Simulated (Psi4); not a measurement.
# Si2H5OF (SMILES O[SiH](F)[SiH3]) at wB97X-V/6-31G(d) (spherical functions)

Aim: the energy change on altering one bond length of Si2H5OF at wB97X-V/6-31G* (spherical functions), from 2 runs. 

Program for the calculation: Psi4 1.11.

### Step 1. Starting point

Si2H5OF has 9 atoms, charge 0, and is taken as a singlet. SMILES: `O[SiH](F)[SiH3]`. The shape is that of a PBE0-D4/def2-TZVP optimisation. This is one conformer, not always the lowest.

Bond lengths: O1–Si2 1.636 Å, Si2–F3 1.603 Å, Si2–Si4 2.339 Å, O1–H5 0.959 Å, Si2–H6 1.488 Å, Si4–H7 1.487 Å, Si4–H8 1.487 Å, Si4–H9 1.486 Å. Some angles: O1–Si2–F3 110.2°, O1–Si2–Si4 106.9°, F3–Si2–Si4 109.3°, O1–Si2–H6 110.6°, F3–Si2–H6 105.0°, Si4–Si2–H6 114.9°, Si2–O1–H5 118.9°, Si2–Si4–H7 109.6°, Si2–Si4–H8 109.5°, Si2–Si4–H9 110.3°.

### Step 2. The energy at wB97X-V/6-31G(d) (spherical functions)

Input file run.py:

```python
import psi4

psi4.set_memory(2200000000)
psi4.set_num_threads(1)
psi4.core.set_output_file('output.dat', False)

geom = psi4.geometry("""
0 1
O     -0.392500    -0.610800     1.768100
Si    -0.831500    -0.160600     0.257700
F     -1.775600     1.133800     0.319400
Si     1.135000     0.371100    -0.891700
H     -1.050500    -1.005600     2.343000
H     -1.664600    -1.215400    -0.380600
H      0.798700     0.860600    -2.255200
H      1.981700    -0.845200    -1.013900
H      1.887800     1.425600    -0.163800
symmetry c1
no_reorient
no_com
""")

psi4.set_options({
    'basis': '6-31G*',
    'reference': 'rks',
    'puream': True,
    'e_convergence': 1e-09,
    'd_convergence': 1e-08,
    'scf_type': 'pk',
    'dft_radial_points': 99,
    'dft_spherical_points': 590,
})

e, wfn = psi4.energy('WB97X-V', return_wfn=True)
print('E =', round(e, 9))
```

Launch:

```
$ python run.py
```

output.dat:

```text
[...]
  Running in c1 symmetry.
[...]
  Nuclear repulsion =  227.836453995710258
[...]
  Multiplicity = 1
[...]
  Nalpha       = 25
  Nbeta        = 25
[...]
    Number of basis functions: 74
[...]
   @RKS iter   1:  -756.81015840880229   -7.44619e-01   8.05302e-03 DIIS/ADIIS
[...]
   @RKS iter  11:  -756.95124747440616   -4.66116e-12   4.29860e-09 DIIS
[...]
    Orbital Energies [Eh]
    ---------------------
    Doubly Occupied:
       1A    -66.186017     2A    -66.119237     3A    -24.753426
       4A    -19.241834     5A     -5.432179     6A     -5.380510
       7A     -3.784087     8A     -3.782132     9A     -3.780123
      10A     -3.729565    11A     -3.729497    12A     -3.729136
      13A     -1.300429    14A     -1.145346    15A     -0.709913
      16A     -0.651921    17A     -0.615575    18A     -0.559228
      19A     -0.544744    20A     -0.514340    21A     -0.467993
      22A     -0.455616    23A     -0.453532    24A     -0.443509
      25A     -0.384821
[...]
  @RKS Final Energy:  -756.95124747440616
   => Energetics <=
    Nuclear Repulsion Energy =            227.8364539957102579
    One-Electron Energy =               -1502.6048585996509246
    Two-Electron Energy =                 563.7277182758235767
    DFT Exchange-Correlation Energy =     -46.1163081633507801
    Empirical Dispersion Energy =           0.0000000000000000
    VV10 Nonlocal Energy =                  0.2057470170618363
    Total Energy =                       -756.9512474744061592
[...]
 Multipole Moments:
 ------------------------------------------------------------------------------------
     Multipole            Electronic (a.u.)      Nuclear  (a.u.)        Total (a.u.)
 ------------------------------------------------------------------------------------
 L = 1.  Multiply by 2.5417464519 to convert [e a0] to [Debye]
 Dipole X            :         24.2068807          -24.4120490           -0.2051684
 Dipole Y            :        -14.7066885           14.1442221           -0.5624664
 Dipole Z            :        -12.4397820           12.6099535            0.1701714
 Magnitude           :                                                    0.6224314
[...]
```

On the terminal:

```text
E = -756.951247474
```

It took 96 s on 1 thread of Intel Xeon 6975P-C (Granite Rapids), shared host; peak memory 1.2 GiB.

### Step 3. The distorted shape

Input file fh5osi2.inp:

```
memory 2200 mb

molecule geom {
  0 1
  O
  Si 1 1.636065
  F 2 1.60331 1 110.15924
  Si 2 2.339006 3 109.29643 1 -117.16473
  H 1 0.958823 2 118.86173 3 71.48264
  H 2 1.48798 3 105.01799 1 119.06696
  H 4 1.487226 2 109.58651 6 59.96519
  H 4 1.487017 7 108.82201 2 119.66221
  H 4 1.709 8 109.40302 7 -119.32437
  symmetry c1
  no_reorient
  no_com
}

set {
  basis 6-31G*
  reference rks
  puream true
  e_convergence 1e-09
  d_convergence 1e-08
  scf_type pk
  dft_radial_points 99
  dft_spherical_points 590
}

E, wfn = energy("wb97x-v", return_wfn=True)
```

Launch:

```
$ psi4 -i fh5osi2.inp -o fh5osi2.out -n 1
```

fh5osi2.out:

```text
[...]
  Running in c1 symmetry.
[...]
  Nuclear repulsion =  226.960609881574698
[...]
  Multiplicity = 1
[...]
  Nalpha       = 25
  Nbeta        = 25
[...]
    Number of basis functions: 74
[...]
   @RKS iter   1:  -756.79644992335091   -7.99163e-01   8.05990e-03 DIIS/ADIIS
[...]
   @RKS iter  11:  -756.93866945216507   -5.68434e-12   4.41693e-09 DIIS
[...]
    Orbital Energies [Eh]
    ---------------------
    Doubly Occupied:
       1A    -66.189014     2A    -66.135009     3A    -24.755005
       4A    -19.243160     5A     -5.435044     6A     -5.392401
       7A     -3.786930     8A     -3.784997     9A     -3.783044
      10A     -3.741929    11A     -3.741453    12A     -3.741035
      13A     -1.301936    14A     -1.146654    15A     -0.710194
      16A     -0.647557    17A     -0.616779    18A     -0.560728
      19A     -0.545874    20A     -0.515506    21A     -0.468951
      22A     -0.458051    23A     -0.445297    24A     -0.434679
      25A     -0.386042
[...]
  @RKS Final Energy:  -756.93866945216507
   => Energetics <=
    Nuclear Repulsion Energy =            226.9606098815746975
    One-Electron Energy =               -1500.7061011372711619
    Two-Electron Energy =                 562.6803022582099629
    DFT Exchange-Correlation Energy =     -46.0791932685324426
    Empirical Dispersion Energy =           0.0000000000000000
    VV10 Nonlocal Energy =                  0.2057128138538062
    Total Energy =                       -756.9386694521650725
[...]
 Multipole Moments:
 ------------------------------------------------------------------------------------
     Multipole            Electronic (a.u.)      Nuclear  (a.u.)        Total (a.u.)
 ------------------------------------------------------------------------------------
 L = 1.  Multiply by 2.5417464519 to convert [e a0] to [Debye]
 Dipole X            :         -3.2354803            2.6045647           -0.6309155
 Dipole Y            :         -4.8134301            5.1212066            0.3077765
 Dipole Z            :         -0.3050324            0.0951415           -0.2098909
 Magnitude           :                                                    0.7326902
[...]
```

Run time: 95 s. Hardware: 1 thread of Intel Xeon 6975P-C (Granite Rapids), shared host; peak memory 1.2 GiB.

### Step 4. Results

Level: wB97X-V/6-31G* (spherical functions).

```
                                                          quantity          value
                                         first shape: total energy  -756.95125 Eh
                                        first shape: dipole moment         1.58 D
                                          first shape: HOMO energy      -10.47 eV
                                          first shape: LUMO energy        2.40 eV
                                        first shape: HOMO–LUMO gap       12.87 eV
                                     distorted shape: total energy  -756.93867 Eh
                                    distorted shape: dipole moment         1.86 D
                                      distorted shape: HOMO energy      -10.50 eV
                                      distorted shape: LUMO energy        2.09 eV
                                    distorted shape: HOMO–LUMO gap       12.59 eV
energy change with the Si4–H9 bond stretched from 1.486 to 1.709 Å       0.342 eV
```

In words: With the Si4–H9 bond stretched from 1.486 to 1.709 Å the energy rises by 0.34 eV (7.9 kcal/mol). The first shape isn't relaxed at this level, so the change isn't measured from a minimum.
